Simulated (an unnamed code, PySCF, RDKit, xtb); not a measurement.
# C3H4B: from the formula to a structure, part 2 of 2

Only the formula C3H4B is given (odd number of electrons). Aim: find the structure of lowest free energy at 298.15 K, then its properties.

xtb, the unnamed code and PySCF; isolated molecules. The steps go on from the part before.

## 12. Putting it together

Energies in kcal/mol from c447b; G adds the thermal terms to the CCSD(T)/def2-SVP + MP2/def2-TZVPP - MP2/def2-SVP energy. The columns left of the relaxed level are at the tight-binding geometries.

```tsv
label	SMILES	spin	GFN2-xTB	HF/STO-3G	r2SCAN-D4/def2-SVP	B3LYP-D3(BJ)/def2-SVP	HF/def2-SVP	MP2/def2-SVP	CCSD(T)/def2-SVP + MP2/def2-TZVPP - MP2/def2-SVP	G	share at equilibrium	T1
c447b	[BH]1[CH][CH][CH]1 ‡	doublet	0.0	0.0	0.0	0.0	0.0	0.0	0.0	0.0	95.0 %	0.026
c057b	[CH2]C1=CB1	doublet	-0.7	11.1	2.6	-0.4	-0.5	-1.5	2.7	1.9	3.7 %	0.019
c110a	BC#C[CH2]	doublet	-10.6	8.7	6.0	1.9	2.5	12.1	5.3	2.6	1.3 %	0.037
```

‡ marks the bonded skeleton alone, with all bonds drawn single: no Lewis structure was assigned that passes a check against the bond lengths.

Lowest found: c447b, `[BH]1[CH][CH][CH]1` ‡, a doublet of point group Cs. Bond lengths: C1–C2 1.416 Å, C2–C3 1.416 Å, C1–B4 1.555 Å, C3–B4 1.555 Å, C1–H5 1.089 Å, C2–H6 1.102 Å, B4–H7 1.204 Å, C3–H8 1.089 Å. Some angles: C1–C2–C3 101.1°, C2–C1–B4 81.9°, C2–C3–B4 81.9°, C1–B4–C3 89.3°, C1–C2–H6 129.1°, C3–C2–H6 129.1°, C2–C1–H5 130.0°, B4–C1–H5 143.9°, C2–C3–H8 130.0°, B4–C3–H8 143.9°.

```xyz
8

C    -1.2706   -0.4134    0.7352
C    -1.3944   -1.2222   -0.4207
C    -1.7171   -0.2508   -1.3994
B    -1.1115    0.7056   -0.3330
H    -1.0322   -0.6904    1.7612
H    -1.1511   -2.2890   -0.5529
H    -0.4249    1.6923   -0.4015
H    -1.9159   -0.3685   -2.4638
```

‡ marks the bonded skeleton alone, with all bonds drawn single: no Lewis structure was assigned that passes a check against the bond lengths.

## 13. Density, orbitals and dipole (PBE0/def2-TZVPD)

input.yaml

```yaml
crystal:
  periodic: [false, false, false]
  atoms:
    - symbol: C
      position_ang: [-1.270629, -0.413425, 0.735237]
    - symbol: C
      position_ang: [-1.394444, -1.222200, -0.420705]
    - symbol: C
      position_ang: [-1.717123, -0.250797, -1.399430]
    - symbol: B
      position_ang: [-1.111469, 0.705643, -0.333022]
    - symbol: H
      position_ang: [-1.032209, -0.690369, 1.761224]
    - symbol: H
      position_ang: [-1.151061, -2.288964, -0.552880]
    - symbol: H
      position_ang: [-0.424908, 1.692317, -0.401458]
    - symbol: H
      position_ang: [-1.915923, -0.368494, -2.463769]
basis:
  gaussian:
    orbitals: def2-TZVPD
magnetization:
  spin_polarized: true
  initial_magnetization: 1
output: {forces: true, orbitals: {seedname: orbitals}}
hamiltonian:
  xc: pbe0
```

Started as:

```bash
dft run input.yaml --threads 1 --pin off --max-ram 2610MiB --events-out events.jsonl --progress --plain --runs-dir runs
```

What it wrote, shortened:

```text
Warning: RAYON_NUM_THREADS=1 ignored (pool sized by the plan → 1); use --threads N
Functional definition: PBE0
  name "PBE0"
[...]
891 factors; their error is unknown
[...]
mean field -3845.80741009 eV, -141.3308155389 hartree, gradient 2.3e-5 eV, S^2 0.778700; 0 other end points of the search recorded, 0 dependent functions left out
[...]
reference -3845.80744408 eV, -141.3308167881 hartree; 14, 13 occupied and 170, 171 virtual orbitals, 891 factors
[...]
Atom 3 at    -1.111469     0.705643    -0.333022 Å, force     0.053536    -0.250501    -0.030282 eV/Å
Atom 4 at    -1.032209    -0.690369     1.761224 Å, force    -0.080621     0.085263    -0.324236 eV/Å
Atom 5 at    -1.151061    -2.288964    -0.552880 Å, force    -0.058742     0.330054     0.037431 eV/Å
Atom 6 at    -0.424908     1.692317    -0.401458 Å, force    -0.136780    -0.209661     0.012637 eV/Å
Atom 7 at    -1.915923    -0.368494    -2.463769 Å, force     0.057922     0.034802     0.338131 eV/Å
Dipole moment:     0.039915    -0.261123    -0.028242 e Å
```

Wall time 11 s (1 thread of Intel Xeon Platinum 8175M at 2.50GHz (Skylake/Cascade Lake), shared host).

## 14. Frequencies after a tight-binding relaxation (GFN2-xTB)

start.xyz

```xyz
8
c447b
C     -1.270629    -0.413425     0.735237
C     -1.394444    -1.222200    -0.420705
C     -1.717123    -0.250797    -1.399430
B     -1.111469     0.705643    -0.333022
H     -1.032209    -0.690369     1.761224
H     -1.151061    -2.288964    -0.552880
H     -0.424908     1.692317    -0.401458
H     -1.915923    -0.368494    -2.463769
```

Started as:

```bash
xtb start.xyz --gfn 2 --ohess tight --uhf 1
```

What it wrote, shortened:

```text
[...]
         ::                     SUMMARY                     ::
         :::::::::::::::::::::::::::::::::::::::::::::::::::::
         :: total energy              -9.545835061826 Eh    ::
         :: gradient norm              0.000228657450 Eh/a0 ::
         :: HOMO-LUMO gap              1.844294323462 eV    ::
         ::.................................................::
         :: SCC energy                -9.709231078423 Eh    ::
         :: -> isotropic ES            0.020506036553 Eh    ::
         :: -> anisotropic ES          0.003051600102 Eh    ::
         :: -> anisotropic XC          0.007542926145 Eh    ::
         :: -> dispersion             -0.003380978562 Eh    ::
         :: repulsion energy           0.163396016597 Eh    ::
         :: add. restraining           0.000000000000 Eh    ::
         :: total charge              -0.000000000000 e     ::
         :::::::::::::::::::::::::::::::::::::::::::::::::::::
[...]
          | TOTAL ENERGY               -9.545835061821 Eh   |
          | TOTAL ENTHALPY             -9.485048698649 Eh   |
          | TOTAL FREE ENERGY          -9.515631914434 Eh   |
          | GRADIENT NORM               0.000228682646 Eh/α |
[...]
```

## 15. Electronic excitations (TD-CAM-B3LYP/def2-SVPD)

input.py

```python
from pyscf import gto, dft, tdscf

system = gto.Mole()
system.atom = '''
C       -1.270629      -0.413425       0.735237
C       -1.394444      -1.222200      -0.420705
C       -1.717123      -0.250797      -1.399430
B       -1.111469       0.705643      -0.333022
H       -1.032209      -0.690369       1.761224
H       -1.151061      -2.288964      -0.552880
H       -0.424908       1.692317      -0.401458
H       -1.915923      -0.368494      -2.463769
'''
system.verbose = 3
system.spin = 1
system.basis = 'def2-svpd'
system.max_memory = 1860
system.build()

calc0 = dft.UKS(system)
calc0.xc = 'cam-b3lyp'
calc0 = calc0.density_fit(auxbasis='def2-universal-jkfit')
calc0.max_cycle = 100
calc0.grids.level = 2
calc0.kernel()
if not calc0.converged:
    calc0 = calc0.newton().run(calc0.mo_coeff, calc0.mo_occ)

energy = calc0.e_tot
print('E(%s) = %.9f' % ('CAM-B3LYP', energy))

td = tdscf.TDA(calc0)
td.nstates = 5
td.kernel()
td.analyze()
roots = td.e * 27.211386
osc = td.oscillator_strength()
print('state   eV      nm      f')
for i, (w, f) in enumerate(zip(roots, osc), 1):
    print('%3d %9.4f %8.1f %9.5f' % (i, w, 1239.842 / w, f))
```

Started as:

```bash
OMP_NUM_THREADS=1 python input.py
```

What it wrote:

```text
WARN: HOMO -0.176158785571299 >= LUMO -0.176158785571298

converged SCF energy = -141.273710105458  <S^2> = 0.78094917  2S+1 = 2.0307133
E(CAM-B3LYP) = -141.273710105
Excitation energies (eV)
[2.91739257 4.45857142 4.90954843 5.0709026  5.33764228]

** Excitation energies and oscillator strengths **
state   eV      nm      f
  1    2.9174    425.0   0.00503
  2    4.4586    278.1   0.00169
  3    4.9095    252.5   0.00280
  4    5.0709    244.5   0.00074
  5    5.3376    232.3   0.00219
```

The roots found:

```tsv
excited state	energy (eV)	strength
1	2.917	0.0050
2	4.459	0.0017
3	4.910	0.0028
4	5.071	0.0007
5	5.338	0.0022
```

## 16. The cation at the same geometry (PBE0/def2-TZVPD)

input.yaml: that of step 13 with these lines changed.

```diff
@@ -1 +1,4 @@
+basis:
+  gaussian:
+    orbitals: def2-TZVPD
 crystal:
@@ -19,9 +22,3 @@
       position_ang: [-1.915923, -0.368494, -2.463769]
-basis:
-  gaussian:
-    orbitals: def2-TZVPD
-magnetization:
-  spin_polarized: true
-  initial_magnetization: 1
-output: {forces: true, orbitals: {seedname: orbitals}}
+total_charge: 1
 hamiltonian:
```

Started as:

```bash
dft run input.yaml --threads 1 --pin off --max-ram 2610MiB --events-out events.jsonl --progress --plain --runs-dir runs
```

What it wrote, shortened:

```text
Warning: RAYON_NUM_THREADS=1 ignored (pool sized by the plan → 1); use --threads N
[... 2 set-up lines as earlier in the session ...]
[...]
891 factors; their error is unknown
[...]
mean field -3837.80843046 eV, -141.0368584593 hartree, gradient 1.3e-5 eV, S^2 0.000000; 0 other end points of the search recorded, 0 dependent functions left out
reference -3837.80845908 eV, -141.0368595113 hartree; 13, 13 occupied and 171, 171 virtual orbitals, 891 factors
Total energy: -3837.80845908 eV, -141.0368595113 hartree
```

Wall time 5.4 s (1 thread of Intel Xeon Platinum 8175M at 2.50GHz (Skylake/Cascade Lake), shared host).

Difference from the parent: 8.00 eV. Only this spin of the product was run; a higher spin can lie lower.

## 17. The anion at the same geometry (PBE0/def2-TZVPD)

input.yaml

```yaml
basis:
  gaussian:
    orbitals: def2-TZVPD
crystal:
  periodic: [false, false, false]
  atoms:
    - {symbol: C, position_ang: [-1.270629, -0.413425, 0.735237]}
    - {symbol: C, position_ang: [-1.394444, -1.222200, -0.420705]}
    - {symbol: C, position_ang: [-1.717123, -0.250797, -1.399430]}
    - {symbol: B, position_ang: [-1.111469, 0.705643, -0.333022]}
    - {symbol: H, position_ang: [-1.032209, -0.690369, 1.761224]}
    - {symbol: H, position_ang: [-1.151061, -2.288964, -0.552880]}
    - {symbol: H, position_ang: [-0.424908, 1.692317, -0.401458]}
    - {symbol: H, position_ang: [-1.915923, -0.368494, -2.463769]}
total_charge: -1
hamiltonian:
  xc: {name: PBE0}
scf:
  lower_state_search: off
```

Started as:

```bash
dft run input.yaml --threads 1 --pin off --max-ram 2610MiB --events-out events.jsonl --progress --plain --runs-dir runs
```

What it wrote, shortened:

```text
Warning: RAYON_NUM_THREADS=1 ignored (pool sized by the plan → 1); use --threads N
[... 2 set-up lines as earlier in the session ...]
[...]
891 factors; their error is unknown
[...]
mean field -3845.86364357 eV, -141.3328820812 hartree, gradient 4.3e-6 eV, S^2 0.000000; 0 other end points of the search recorded, 0 dependent functions left out
reference -3845.86367899 eV, -141.3328833827 hartree; 14, 14 occupied and 170, 170 virtual orbitals, 891 factors
Total energy: -3845.86367899 eV, -141.3328833827 hartree
Checks for a lower state left out: stability, starts, cluster_reference, orbital_swaps, neighbouring_geometries, increment
```

Run time: 3.6 s. Hardware: 1 thread of Intel Xeon Platinum 8175M at 2.50GHz (Skylake/Cascade Lake), shared host.

Parent less the species with the added electron: 0.06 eV.

## 18. The quartet at the same geometry (PBE0/def2-TZVPD)

input.yaml: that of step 17 with these lines changed.

```diff
@@ -1,4 +1 @@
-basis:
-  gaussian:
-    orbitals: def2-TZVPD
 crystal:
@@ -14,6 +11,5 @@
     - {symbol: H, position_ang: [-1.915923, -0.368494, -2.463769]}
-total_charge: -1
-hamiltonian:
-  xc: {name: PBE0}
-scf:
-  lower_state_search: off
+basis:
+  gaussian: {orbitals: def2-TZVPD}
+magnetization: {spin_polarized: true, initial_magnetization: 3}
+hamiltonian: {xc: {name: PBE0}}
```

Started as:

```bash
dft run input.yaml --threads 1 --pin off --max-ram 2610MiB --events-out events.jsonl --progress --plain --runs-dir runs
```

What it wrote, shortened:

```text
Warning: RAYON_NUM_THREADS=1 ignored (pool sized by the plan → 1); use --threads N
[... 2 set-up lines as earlier in the session ...]
[...]
891 factors; their error is unknown
[...]
mean field -3840.81767387 eV, -141.1474461149 hartree, gradient 2.0e-5 eV, S^2 3.758893; 3 other end points of the search recorded, 0 dependent functions left out
reference -3840.81771431 eV, -141.1474476010 hartree; 15, 12 occupied and 169, 172 virtual orbitals, 891 factors
Total energy: -3840.81771431 eV, -141.1474476010 hartree
```

Wall time 17 s (1 thread of Intel Xeon Platinum 8175M at 2.50GHz (Skylake/Cascade Lake), shared host).

It lies 4.99 eV above the doublet.

## 19. Stability of the SCF solution (PBE0/def2-SVP)

mol.xyz

```xyz
8
C3H4B
C     -1.270629    -0.413425     0.735237
C     -1.394444    -1.222200    -0.420705
C     -1.717123    -0.250797    -1.399430
B     -1.111469     0.705643    -0.333022
H     -1.032209    -0.690369     1.761224
H     -1.151061    -2.288964    -0.552880
H     -0.424908     1.692317    -0.401458
H     -1.915923    -0.368494    -2.463769
```

calc.py

```python
from pyscf import gto, dft

system = gto.Mole()
system.atom = 'mol.xyz'
system.basis = 'def2-svp'
system.max_memory = 1860
system.spin = 1
system.verbose = 3
system.build()

mf = dft.UKS(system, xc='pbe0')
mf = mf.density_fit(auxbasis='def2-universal-jkfit')
mf.max_cycle = 100
mf.grids.level = 3
mf.kernel()
if not mf.converged:
    mf = mf.newton().run(mf.mo_coeff, mf.mo_occ)

e_final = mf.e_tot
print('E = %.10f Eh' % e_final)
mo_i, mo_e, stable_i, stable_e = mf.stability(internal=True, external=True, return_status=True)
print('stable: internal', stable_i, 'external', stable_e)
```

Started as:

```bash
OMP_NUM_THREADS=1 python calc.py
```

What it wrote:

```text
WARN: HOMO -0.19484589634762 >= LUMO -0.19484589634762

converged SCF energy = -141.182011839944  <S^2> = 0.7796301  2S+1 = 2.0294138
E = -141.1820118399 Eh
<class 'pyscf.df.df_jk.DFUKS'> wavefunction is stable in the internal stability analysis
<class 'pyscf.df.df_jk.DFUKS'> wavefunction is stable in the real -> complex stability analysis
<class 'pyscf.df.df_jk.DFUKS'> wavefunction has an UHF/UKS -> GHF/GKS instability
stable: internal True external False
```

The stability test raises a flag; for an open shell a flag towards a general spinor solution can be the free rotation of the spin.

## 20. Outcome

What follows sums up all 2 parts.

```
                                                        quantity                                                                      value
                                          lowest structure found                                          [BH]1[CH][CH][CH]1 ‡, doublet, Cs
                                                   next finalist                             [CH2]C1=CB1, doublet, 1.9 kcal/mol higher in G
                       share at equilibrium, among the finalists                                                                     95.0 %
                                                          funnel  112 starts, 57 minima at GFN2-xTB, 17 screening runs, 6 relaxed, 3 ranked
harmonic wavenumbers, lowest and highest (B3LYP-D3(BJ)/def2-SVP)                                                          220 and 3245 cm⁻¹
                             rotational constants, same geometry                                                0.5369, 0.4268, 0.2471 cm⁻¹
                                 dipole moment (PBE0/def2-TZVPD)                                                                     1.28 D
            HOMO energy (highest over α and β) (PBE0/def2-TZVPD)                                                                   -5.76 eV
             LUMO energy (lowest over α and β) (PBE0/def2-TZVPD)                                                                   -1.85 eV
                      lowest excitation (TD-CAM-B3LYP/def2-SVPD)                                                        2.92 eV (f = 0.005)
              vertical ionisation energy (to the singlet cation)                                                                    8.00 eV
                                      vertical electron affinity                                                                    0.06 eV
                                   vertical quartet less doublet                                                                   +4.99 eV
```

In words: `[BH]1[CH][CH][CH]1` ‡ comes out lowest. The margin, 1.9 kcal/mol, is modest. HF/STO-3G and r2SCAN-D4/def2-SVP already put its bonding pattern lowest among the structures in one piece; GFN2-xTB favours the doublet BC#C[CH2]; B3LYP-D3(BJ)/def2-SVP, HF/def2-SVP and MP2/def2-SVP favour the doublet [CH2]C1=CB1. 13 minima inside the window were never screened. The stability test raises a flag; for an open shell a flag towards a general spinor solution can be the free rotation of the spin. Lowest found is not proven lowest: the search is finite, and each finalist counts with one conformer. Patterns outside the rules of the enumeration were met only by chance.

‡ marks the bonded skeleton alone, with all bonds drawn single: no Lewis structure was assigned that passes a check against the bond lengths.
